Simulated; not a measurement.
# MoTe2: the cell at several levels of theory, part 2 of 3

The system is a MoTe2 bilayer, stacking AA', a generated structure that needn't be the ground state.

Plane waves.

### 3 Relaxing with r2SCAN+rVV10

Start: the result of step 2.

Contents of input.yaml:

```yaml
crystal:
  lattice:
    - [3.5006673777, 0.0, 0.0]
    - [-1.7503336888, 3.0316668793, 0.0]
    - [0.0, 0.0, 45.5343651168]
  atoms:
    - { symbol: Mo, position: [0.3333333333, 0.6666666667, 0.232217978] }
    - { symbol: Te, position: [0.6666666667, 0.3333333333, 0.27215184] }
    - { symbol: Te, position: [0.6666666667, 0.3333333333, 0.1923319449] }
    - { symbol: Mo, position: [0.6666666667, 0.3333333333, 0.3827022022] }
    - { symbol: Te, position: [0.3333333333, 0.6666666667, 0.4225882352] }
    - { symbol: Te, position: [0.3333333333, 0.6666666667, 0.3427683402] }
  periodic: [true, true, false]
kpoints:
  mp_grid: { grid: [12, 12, 1] }
hamiltonian:
  xc: r2scan
  dispersion: rvv10
scf:
  occupations: { method: fermi_dirac, width: 0.02 }
relax:
  f_tol: 0.005
  cell: {}
```

Started as:

```sh
$ dft run input.yaml --threads 4 --pin off --max-ram 5529MiB --backend cpu --events-out ev --progress --plain --runs-dir out
```

Standard output:

```text
Warning: RAYON_NUM_THREADS=4 ignored (pool sized by the plan → 4); use --threads N
Engine: dft, aarch64-unknown-linux-gnu
Pseudopotentials: kind: paw
Pseudopotential: Mo, paw, valence charge 14, recommended cutoff 500 eV (meta_gga), Mo.paw
Pseudopotential: Te, paw, valence charge 16, recommended cutoff 500 eV (meta_gga), Te.paw
Functional definition: r2SCAN+rVV10
  parameter k0 = 0.174
  parameter k1 = 0.065
  parameter a1 = 4.9479
  exchange = r2scan_x(k0 = k0, k1 = k1, a1 = a1)
  correlation = r2scan_c + rvv10(11.95, 0.0093)
Crystal: 6 atoms, lattice volume = 483.250 Å³
Basis set: ecut = 500 eV, 12239 PW (Γ), exchange–correlation on 120×120×1500 points (64 copies of the dense FFT grid, shifted against one another)
Bands: 56, of which v1, the nominal top of the filled ones, is band 46 counted from 1 (45 counted from 0)
Symmetry: 12 space group operations
Space group: P-3m1 (ITA 164), of the structure as read, at distance tolerance 7.8e-5 Å
k-points: 19 of 144
Non-local potential: Mo, projectors of the file, l = 0: 3, l = 1: 2, l = 2: 2, l = 3: 1
Non-local potential: Te, projectors of the file, l = 0: 2, l = 1: 2, l = 2: 2, l = 3: 2
PAW form: soft (Blöchl's): semilocal exchange-correlation on the pseudo side does not see the compensation charge
rVV10 density: all electrons in the spheres
PAW frozen core: Mo, regenerated for the run's functional (the file was generated under x = pbe(κ = 0.804, μ = 0.2195149727645171), c = pbe(β = 0.06672455060314922))
PAW frozen core: Te, regenerated for the run's functional (the file was generated under x = pbe(κ = 0.804, μ = 0.2195149727645171), c = pbe(β = 0.06672455060314922))
PAW one-centre angular grid: Mo, 590 points (default); XC on 160 Gauss nodes
PAW one-centre angular grid: Te, 590 points (default); XC on 160 Gauss nodes
Initial density: superposition of atomic densities (neutral atoms: chi_scale 0, normalization atom), corrected by the library's trained network
Initial wavefunctions: pseudopotential atomic-orbital guess
Functional: x = r2scan, c = r2scan + rvv10(b = 11.95, C = 0.0093); τ floored in thin density (d = 2e-4 eV/Å³)
SCF iter   1: F=—  HF=-37905.024075 eV  |F-HF|=—  |Δ(HF+E_count)|=         —  Δρ=4.98e-3  dr2=3.03e-1  dr2_τ=4.03e-2  ethr=1.77e-3  ⟨swp⟩=18.1  Hψ=7204  notcnv=0  defer=4
preconditioner: auto → Resta (q_TF=auto, 2.069 Å⁻¹)  ε∞=2.7  [insulator: Δε(μ)=0.982 eV  Ē_g=7.794 eV  σ=0.020 eV  W_gap=1.00  n_scr=28 (ndim 8)  ℏωp=10.1 eV  f_vac=0.684  D(μ)=0.00/eV (n_scr^D=0)  ε∞_Penn≈2.7  vacuum switching on, ρ_ref=4.4e-3 e/Å³]
SCF iter   2: F=—  HF=-37905.114473 eV  |F-HF|=—  |Δ(HF+E_count)|=   9.04e-2  Δρ=4.80e-3  dr2=4.84e-1  dr2_τ=2.73e-2  ethr=3.29e-4  ⟨swp⟩=4.5  Hψ=2381  notcnv=0  defer=56
SCF iter   3: F=—  HF=-37905.068361 eV  |F-HF|=—  |Δ(HF+E_count)|=   4.61e-2  Δρ=1.82e-3  dr2=5.29e-3  dr2_τ=3.32e-4  ethr=3.29e-4  ⟨swp⟩=3.4  Hψ=1573  notcnv=0  defer=56
SCF iter   4: F=—  HF=-37905.077867 eV  |F-HF|=—  |Δ(HF+E_count)|=   9.51e-3  Δρ=5.99e-4  dr2=1.30e-2  dr2_τ=1.81e-4  ethr=5.74e-6  ⟨swp⟩=4.5  Hψ=3001  notcnv=0  defer=56
SCF iter   5: F=—  HF=-37905.077302 eV  |F-HF|=—  |Δ(HF+E_count)|=   5.65e-4  Δρ=2.85e-4  dr2=1.14e-3  dr2_τ=4.61e-5  ethr=5.74e-6  ⟨swp⟩=3.1  Hψ=1633  notcnv=0  defer=56
SCF iter   6: F=—  HF=-37905.077204 eV  |F-HF|=—  |Δ(HF+E_count)|=   9.84e-5  Δρ=5.05e-5  dr2=6.28e-6  dr2_τ=3.29e-6  ethr=1.24e-6  ⟨swp⟩=3.1  Hψ=1604  notcnv=0  defer=56
SCF iter   7: F=—  HF=-37905.077273 eV  |F-HF|=—  |Δ(HF+E_count)|=   6.91e-5  Δρ=2.02e-5  dr2=2.08e-6  dr2_τ=8.26e-8  ethr=6.83e-9  ⟨swp⟩=4.4  Hψ=2772  notcnv=0  defer=56
SCF iter   8: F=—  HF=-37905.077275 eV  |F-HF|=—  |Δ(HF+E_count)|=   1.95e-6  Δρ=6.05e-6  dr2=1.62e-7  dr2_τ=2.11e-8  ethr=2.26e-9  ⟨swp⟩=3.5  Hψ=2335  notcnv=0  defer=56
SCF iter   9: F=-37905.077275 eV  HF=-37905.077275 eV  |F-HF|=1.40e-8  |Δ(HF+E_count)|=   1.33e-7  Δρ=1.97e-6  dr2=1.73e-8  dr2_τ=4.12e-10  ethr=1.09e-10  ⟨swp⟩=7.0  Hψ=4440  notcnv=0
SCF 1 converged in 9 iterations: F = -37905.077275 eV  dr2 = 1.73e-8
relax step   1: F+E_penalty+E_count = -37905.07727526 eV  Δ(F+E_penalty+E_count) = +0.000e0 eV  max|allowed force component| = 2.657e-1 eV/Å  Δτ_max = 0.0000 Å  P = +2.356 N/m  Ω = 483.250 Å³  fix = [c, alpha, beta]  reactions: c +0.000 N/m  (9 SCF iters, dr2 threshold 1.00e-7 eV, accepted)
Crystal: 6 atoms, lattice volume = 503.181 Å³
Basis set: ecut = 500 eV, 12935 PW (Γ), exchange–correlation on 120×120×1500 points (64 copies of the dense FFT grid, shifted against one another)
rVV10 density: all electrons in the spheres
Initial density: handed on by an earlier stage of this run
Initial wavefunctions: those handed on with the density
iter 1 solved again at ethr=1.39e-4 eV; its pass at ethr=3.10e-3 eV (dr2=1.28e-1 eV) is discarded
SCF iter   1: F=—  HF=-37903.479096 eV  |F-HF|=—  |Δ(HF+E_count)|=         —  Δρ=5.35e-3  dr2=1.27e-1  dr2_τ=2.97e0  ethr=1.39e-4  ⟨swp⟩=4.3  Hψ=7775  notcnv=0
preconditioner: auto → Resta (q_TF=auto, 2.055 Å⁻¹)  ε∞=2.7  [insulator: Δε(μ)=0.671 eV  Ē_g=7.677 eV  σ=0.020 eV  W_gap=1.00  n_scr=58 (ndim 8)  ℏωp=9.9 eV  f_vac=0.682  D(μ)=0.00/eV (n_scr^D=0)  ε∞_Penn≈2.7  vacuum switching on, ρ_ref=4.3e-3 e/Å³]
SCF iter   2: F=—  HF=-37905.045777 eV  |F-HF|=—  |Δ(HF+E_count)|=    1.57e0  Δρ=3.67e-3  dr2=9.65e-2  dr2_τ=2.76e-3  ethr=1.38e-4  ⟨swp⟩=5.2  Hψ=2871  notcnv=0
SCF iter   3: F=—  HF=-37905.057356 eV  |F-HF|=—  |Δ(HF+E_count)|=   1.16e-2  Δρ=2.40e-3  dr2=1.38e-1  dr2_τ=2.26e-3  ethr=1.05e-4  ⟨swp⟩=5.5  Hψ=2269  notcnv=0  defer=12
SCF iter   4: F=—  HF=-37905.051149 eV  |F-HF|=—  |Δ(HF+E_count)|=   6.21e-3  Δρ=5.88e-4  dr2=2.97e-3  dr2_τ=6.22e-4  ethr=1.05e-4  ⟨swp⟩=4.2  Hψ=1837  notcnv=0  defer=24
SCF iter   5: F=—  HF=-37905.050377 eV  |F-HF|=—  |Δ(HF+E_count)|=   7.72e-4  Δρ=2.26e-4  dr2=1.86e-4  dr2_τ=1.93e-5  ethr=3.23e-6  ⟨swp⟩=4.1  Hψ=2736  notcnv=0  defer=30
SCF iter   6: F=—  HF=-37905.050551 eV  |F-HF|=—  |Δ(HF+E_count)|=   1.74e-4  Δρ=8.53e-5  dr2=5.64e-5  dr2_τ=3.91e-6  ethr=2.02e-7  ⟨swp⟩=3.1  Hψ=1988  notcnv=0  defer=30
SCF iter   7: F=—  HF=-37905.050565 eV  |F-HF|=—  |Δ(HF+E_count)|=   1.39e-5  Δρ=7.05e-5  dr2=7.37e-5  dr2_τ=4.91e-6  ethr=6.13e-8  ⟨swp⟩=3.1  Hψ=1776  notcnv=0  defer=30
SCF iter   8: F=—  HF=-37905.050559 eV  |F-HF|=—  |Δ(HF+E_count)|=   5.43e-6  Δρ=2.56e-5  dr2=7.23e-6  dr2_τ=3.97e-8  ethr=6.13e-8  ⟨swp⟩=2.3  Hψ=1344  notcnv=0  defer=30
SCF iter   9: F=-37905.050559 eV  HF=-37905.050559 eV  |F-HF|=3.13e-7  |Δ(HF+E_count)|=   3.05e-7  Δρ=6.83e-6  dr2=4.96e-7  dr2_τ=5.62e-9  ethr=6.52e-10  ⟨swp⟩=5.8  Hψ=5260  notcnv=0
SCF 2 converged in 9 iterations: F = -37905.050559 eV  dr2 = 4.96e-7
relax step   2: F+E_penalty+E_count = -37905.05055852 eV  Δ(F+E_penalty+E_count) = +2.672e-2 eV  max|allowed force component| = 7.218e-1 eV/Å  Δτ_max = 0.1928 Å  P = +0.527 N/m  Ω = 503.181 Å³  energy of the carried Pulay correction = -1.268e-3 eV  fix = [c, alpha, beta]  (9 SCF iters, dr2 threshold 6.00e-7 eV, rejected (line search))
Crystal: 6 atoms, lattice volume = 491.359 Å³
Basis set: ecut = 500 eV, 12515 PW (Γ), exchange–correlation on 120×120×1500 points (64 copies of the dense FFT grid, shifted against one another)
rVV10 density: all electrons in the spheres
iter 1 solved again at ethr=3.89e-5 eV; its pass at ethr=3.10e-3 eV (dr2=3.58e-2 eV) is discarded
SCF iter   1: F=—  HF=-37904.844694 eV  |F-HF|=—  |Δ(HF+E_count)|=         —  Δρ=2.85e-3  dr2=3.77e-2  dr2_τ=5.49e-1  ethr=3.89e-5  ⟨swp⟩=4.8  Hψ=7288  notcnv=0
preconditioner: auto → Resta (q_TF=auto, 2.064 Å⁻¹)  ε∞=2.7  [insulator: Δε(μ)=1.039 eV  Ē_g=7.754 eV  σ=0.020 eV  W_gap=1.00  n_scr=46 (ndim 8)  ℏωp=10.1 eV  f_vac=0.681  D(μ)=0.00/eV (n_scr^D=0)  ε∞_Penn≈2.7  vacuum switching on, ρ_ref=4.4e-3 e/Å³]
SCF iter   2: F=—  HF=-37905.115265 eV  |F-HF|=—  |Δ(HF+E_count)|=   2.71e-1  Δρ=1.77e-3  dr2=2.15e-2  dr2_τ=1.22e-3  ethr=3.89e-5  ⟨swp⟩=4.4  Hψ=2840  notcnv=0
SCF iter   3: F=—  HF=-37905.119355 eV  |F-HF|=—  |Δ(HF+E_count)|=   4.09e-3  Δρ=9.93e-4  dr2=3.16e-2  dr2_τ=2.86e-4  ethr=2.33e-5  ⟨swp⟩=4.5  Hψ=1979  notcnv=0
SCF iter   4: F=—  HF=-37905.117672 eV  |F-HF|=—  |Δ(HF+E_count)|=   1.68e-3  Δρ=4.15e-4  dr2=6.25e-4  dr2_τ=8.58e-5  ethr=2.33e-5  ⟨swp⟩=4.2  Hψ=1855  notcnv=0
SCF iter   5: F=—  HF=-37905.117897 eV  |F-HF|=—  |Δ(HF+E_count)|=   2.24e-4  Δρ=1.37e-4  dr2=1.81e-4  dr2_τ=1.22e-5  ethr=6.79e-7  ⟨swp⟩=3.8  Hψ=2503  notcnv=0
SCF iter   6: F=—  HF=-37905.117914 eV  |F-HF|=—  |Δ(HF+E_count)|=   1.73e-5  Δρ=8.56e-5  dr2=9.29e-5  dr2_τ=6.08e-6  ethr=1.97e-7  ⟨swp⟩=2.8  Hψ=1586  notcnv=0
SCF iter   7: F=—  HF=-37905.117913 eV  |F-HF|=—  |Δ(HF+E_count)|=   1.24e-6  Δρ=3.67e-5  dr2=1.49e-5  dr2_τ=1.62e-7  ethr=1.01e-7  ⟨swp⟩=2.0  Hψ=1375  notcnv=0
SCF iter   8: F=—  HF=-37905.117916 eV  |F-HF|=—  |Δ(HF+E_count)|=   3.04e-6  Δρ=9.66e-6  dr2=8.48e-7  dr2_τ=1.11e-8  ethr=1.62e-8  ⟨swp⟩=2.6  Hψ=1684  notcnv=0
SCF iter   9: F=—  HF=-37905.117968 eV  |F-HF|=—  |Δ(HF+E_count)|=   5.27e-5  Δρ=1.67e-6  dr2=2.25e-8  dr2_τ=2.61e-10  ethr=9.22e-10  ⟨swp⟩=3.2  Hψ=1960  notcnv=0
SCF iter  10: F=—  HF=-37905.117968 eV  |F-HF|=—  |Δ(HF+E_count)|=   1.92e-8  Δρ=2.98e-7  dr2=7.16e-10  dr2_τ=2.93e-11  ethr=2.45e-11  ⟨swp⟩=3.5  Hψ=2335  notcnv=0
SCF iter  11: F=—  HF=-37905.117968 eV  |F-HF|=—  |Δ(HF+E_count)|=   1.12e-9  Δρ=1.15e-7  dr2=8.85e-11  dr2_τ=5.64e-12  ethr=1.00e-12  ⟨swp⟩=3.5  Hψ=2479  notcnv=0
SCF iter  12: F=—  HF=-37905.117968 eV  |F-HF|=—  |Δ(HF+E_count)|=  3.20e-10  Δρ=3.58e-8  dr2=2.91e-11  dr2_τ=4.18e-13  ethr=1.00e-12  ⟨swp⟩=10.6  Hψ=6471  notcnv=0
SCF iter  13: F=—  HF=-37905.117968 eV  |F-HF|=—  |Δ(HF+E_count)|=  2.91e-11  Δρ=2.77e-8  dr2=4.30e-11  dr2_τ=3.95e-13  ethr=1.00e-12  ⟨swp⟩=9.1  Hψ=5518  notcnv=0
SCF iter  14: F=-37905.117968 eV  HF=-37905.117968 eV  |F-HF|=2.62e-10  |Δ(HF+E_count)|=  4.37e-11  Δρ=8.75e-9  dr2=2.48e-12  dr2_τ=7.82e-14  ethr=1.00e-12  ⟨swp⟩=7.4  Hψ=5430  notcnv=0
SCF 3 converged in 14 iterations: F = -37905.117968 eV  dr2 = 2.48e-12
relax step   3: F+E_penalty+E_count = -37905.11796837 eV  Δ(F+E_penalty+E_count) = -4.069e-2 eV  max|allowed force component| = 7.424e-2 eV/Å  Δτ_max = 0.0920 Å  P = +1.058 N/m  Ω = 491.359 Å³  energy of the carried Pulay correction = -5.220e-4 eV  fix = [c, alpha, beta]  reactions: c +0.000 N/m  (14 SCF iters, accepted)
[... 14 lines left out ...]
relax step   4: F+E_penalty+E_count = -37905.12144172 eV  Δ(F+E_penalty+E_count) = -3.473e-3 eV  max|allowed force component| = 7.471e-2 eV/Å  Δτ_max = 0.0470 Å  P = -0.743 N/m  Ω = 496.560 Å³  energy of the carried Pulay correction = -8.522e-4 eV  fix = [c, alpha, beta]  reactions: c -0.000 N/m  (8 SCF iters, dr2 threshold 6.00e-7 eV, accepted)
[... 13 lines left out ...]
relax step   5: F+E_penalty+E_count = -37905.12313504 eV  Δ(F+E_penalty+E_count) = -1.693e-3 eV  max|allowed force component| = 6.183e-3 eV/Å  Δτ_max = 0.0178 Å  P = +0.065 N/m  Ω = 494.052 Å³  energy of the carried Pulay correction = -6.934e-4 eV  fix = [c, alpha, beta]  reactions: c +0.000 N/m  (7 SCF iters, dr2 threshold 3.49e-7 eV, accepted)
[... 13 lines left out ...]
relax step   6: F+E_penalty+E_count = -37905.12313689 eV  Δ(F+E_penalty+E_count) = -1.845e-6 eV  max|allowed force component| = 6.927e-4 eV/Å  Δτ_max = 0.0033 Å  P = +0.001 N/m  Ω = 494.308 Å³  energy of the carried Pulay correction = -7.096e-4 eV  fix = [c, alpha, beta]  reactions: c +0.000 N/m  (8 SCF iters, dr2 threshold 2.53e-9 eV, accepted)
rVV10 density: all electrons in the spheres
Initial wavefunctions: pseudopotential atomic-orbital guess (no wavefunctions were taken with the density)
iter 1 solved again at ethr=6.21e-8 eV; its pass at ethr=3.10e-3 eV (dr2=5.71e-5 eV) is discarded
SCF iter   1: F=—  HF=-37905.123803 eV  |F-HF|=—  |Δ(HF+E_count)|=         —  Δρ=2.64e-5  dr2=2.77e-7  dr2_τ=2.69e-6  ethr=6.21e-8  ⟨swp⟩=7.1  Hψ=12147  notcnv=0
SCF iter   2: F=—  HF=-37905.123872 eV  |F-HF|=—  |Δ(HF+E_count)|=   6.89e-5  Δρ=1.32e-5  dr2=6.58e-8  dr2_τ=1.90e-7  ethr=3.01e-10  ⟨swp⟩=4.3  Hψ=3072  notcnv=0
SCF iter   3: F=—  HF=-37905.123880 eV  |F-HF|=—  |Δ(HF+E_count)|=   8.51e-6  Δρ=1.65e-6  dr2=1.57e-8  dr2_τ=2.94e-9  ethr=7.15e-11  ⟨swp⟩=3.9  Hψ=2545  notcnv=0
SCF iter   4: F=—  HF=-37905.123880 eV  |F-HF|=—  |Δ(HF+E_count)|=   3.25e-8  Δρ=9.73e-7  dr2=9.61e-9  dr2_τ=9.93e-10  ethr=1.70e-11  ⟨swp⟩=3.0  Hψ=1694  notcnv=0
SCF iter   5: F=—  HF=-37905.123880 eV  |F-HF|=—  |Δ(HF+E_count)|=   2.87e-9  Δρ=3.69e-7  dr2=1.10e-9  dr2_τ=4.10e-11  ethr=1.05e-11  ⟨swp⟩=2.0  Hψ=1439  notcnv=0
SCF iter   6: F=—  HF=-37905.123880 eV  |F-HF|=—  |Δ(HF+E_count)|=  1.60e-10  Δρ=9.98e-8  dr2=2.77e-10  dr2_τ=2.68e-12  ethr=1.20e-12  ⟨swp⟩=2.9  Hψ=1636  notcnv=0
SCF iter   7: F=—  HF=-37905.123880 eV  |F-HF|=—  |Δ(HF+E_count)|=    0.00e0  Δρ=3.21e-8  dr2=1.58e-11  dr2_τ=3.89e-13  ethr=1.00e-12  ⟨swp⟩=1.7  Hψ=1275  notcnv=0
SCF iter   8: F=-37905.123880 eV  HF=-37905.123880 eV  |F-HF|=5.09e-11  |Δ(HF+E_count)|=  2.91e-11  Δρ=8.38e-9  dr2=2.35e-13  dr2_τ=2.55e-14  ethr=1.00e-12  ⟨swp⟩=9.6  Hψ=5848  notcnv=0
SCF 7 converged in 8 iterations: F = -37905.123880 eV  dr2 = 2.35e-13
relax step   7: F+E_penalty+E_count = -37905.12388036 eV  Δ(F+E_penalty+E_count) = -7.435e-4 eV  max|allowed force component| = 6.779e-4 eV/Å  Δτ_max = 0.0000 Å  P = +0.005 N/m  Ω = 494.308 Å³  fix = [c, alpha, beta]  reactions: c +0.000 N/m  stress off target by 5.22e-3 N/m on what of the cell is left free  SCF on the basis re-selected at this cell (its energy is not comparable with the rows above)  (8 SCF iters)
basis re-selected at this cell: Δ(F+E_penalty+E_count) = -7.435e-4 eV, ΔP = +0.004 N/m vs the last step (what re-selecting the basis moved, of the pressure what is left beyond the Pulay correction that the steps carried, after the strain that the cell walked since its last selection, with what the two solves' SCF thresholds leave and, on support functions, any second-order correction that the steps lacked; it is no measure of the basis error at this ecutwfc). This SCF's stress stands 5.22e-3 N/m from its target on what of the cell is left free (relax.cell.stress_2d_tol is 5.00e-2 N/m) and its largest allowed force component is 6.78e-4 eV/Å (relax.f_tol is 5.00e-3 eV/Å): within both
SCF converged after 8 iterations
Free energy (F): -37905.123880 eV
Harris-Foulkes:  -37905.123880 eV  (|F-HF|=5.09e-11)
Internal energy: -37905.123880 eV  (E = F + TS)
E sigma→0 (E₀):  -37905.123880 eV
Fermi energy:    -4.480813 eV
--- Per-component energies (eV) ---
  E_band       = -2808.128664
  E_kinetic    = 1604.555756
  E_local      = -494911.129194  (includes V_loc(G=0)·N_el)
  E_nonlocal   = -953.825464
  E_hartree    = 247103.343735
  E_xc         = -807.071943
  E_vxc        = -957.835000  (∫ρ·V_xc dr)
  E_paw        = -25182.307945  (= ΣΔE_a)
  E_vpaw       = -1857.816484  (= ΣTr[D̂ρ^β])
  E_aug_tail   = 0.000070  (compensation charges beyond the density's cutoff)
  E_vtau       = 61.234054  (kinetic-family band-sum trace: ∫τ·v_τ [+ j·A + Jᵃ·Aᵃ] dr)
  E_ewald      = 235240.614090
  E_core_change = 0.697015  (= ΣΔE_core)
  E_smearing   = -0.000000  (= −TS)
  E_closure    = 0.000000  (closes the sum)
  Σ components = -37905.123880   (vs F -37905.123880, Δ=0.00e0)
--- Forces (eV/Å), atoms counted from 1 ---
  atom   1  Mo     0.00000000    -0.00000000     0.00067790
  atom   2  Te    -0.00000000     0.00000000     0.00002981
  atom   3  Te     0.00000000     0.00000000    -0.00065569
  atom   4  Mo     0.00000000     0.00000000    -0.00067790
  atom   5  Te     0.00000000    -0.00000000     0.00065569
  atom   6  Te     0.00000000    -0.00000000    -0.00002981
  max |Σ_I F_I| component: 1.85e-17 eV/Å
--- 2D stress c σ (N/m, compression-positive) ---
        0.005215      -0.000000      -0.000000
       -0.000000       0.005215       0.000000
       -0.000000       0.000000       0.000000
  P = ½ c Tr σ = 0.0052 N/m
--- Relaxed structure (6 steps of the walk, 5 accepted, 1 SCFs on fresh bases) ---
  F+E_penalty+E_count = -37905.12388036 eV   max|allowed force component| = 6.779e-4 eV/Å   (the final SCF, on the basis selected at the relaxed cell)
  cell:  # Å, volume = 494.3077 Å³
    - [3.5404929454264873, -2.9195918173893484e-11, 1.4591253973938144e-80]
    - [-1.7702464726879592, 3.066156832673528, -2.918190809499358e-80]
    - [1.8979337773785893e-79, -3.287227636496098e-79, 45.5343651168]
  atoms:
    - { symbol: Mo, position: [0.33333333333333326, 0.6666666666666665, 0.2295000136286798] }
    - { symbol: Te, position: [0.6666666666666666, 0.3333333333333332, 0.26894142052241526] }
    - { symbol: Te, position: [0.6666666666666666, 0.3333333333333332, 0.19012410405396182] }
    - { symbol: Mo, position: [0.6666666666666666, 0.3333333333333332, 0.3854201665379869] }
    - { symbol: Te, position: [0.3333333333333333, 0.6666666666666665, 0.4247960761127048] }
    - { symbol: Te, position: [0.3333333333333333, 0.6666666666666665, 0.34597875964425134] }
```

Wall time 3.4 min (4 threads of Arm Neoverse V1, shared host); peak memory 2.6 GiB.

Step by step:

| step | energy change (meV/atom) | largest force (eV/Å) | area (Å²/atom) |
| --- | --- | --- | --- |
| 1 | 0.0 | 0.2657 | 1.769 |
| 2* | 4.5 | 0.7218 | 1.842 |
| 3 | -6.8 | 0.0742 | 1.798 |
| 4 | -7.4 | 0.0747 | 1.818 |
| 5 | -7.6 | 0.0062 | 1.808 |
| 6 | -7.6 | 0.0007 | 1.809 |
| 7 | -7.8 | 0.0007 | 1.809 |

A star marks a trial step that the optimiser took back.

The table lists every geometry solved, with passes on a fresh basis, whose energies don't compare exactly with the rows above.

```
                       before   after    change
                a (Å)   3.501   3.540   +1.14 %
       area (Å²/atom)   1.769   1.809   +2.29 %
shortest distance (Å)   2.717   2.719   +0.07 %
        thickness (Å)  10.485  10.686  +0.201 Å
```

(Continued in part 3 of 3.)
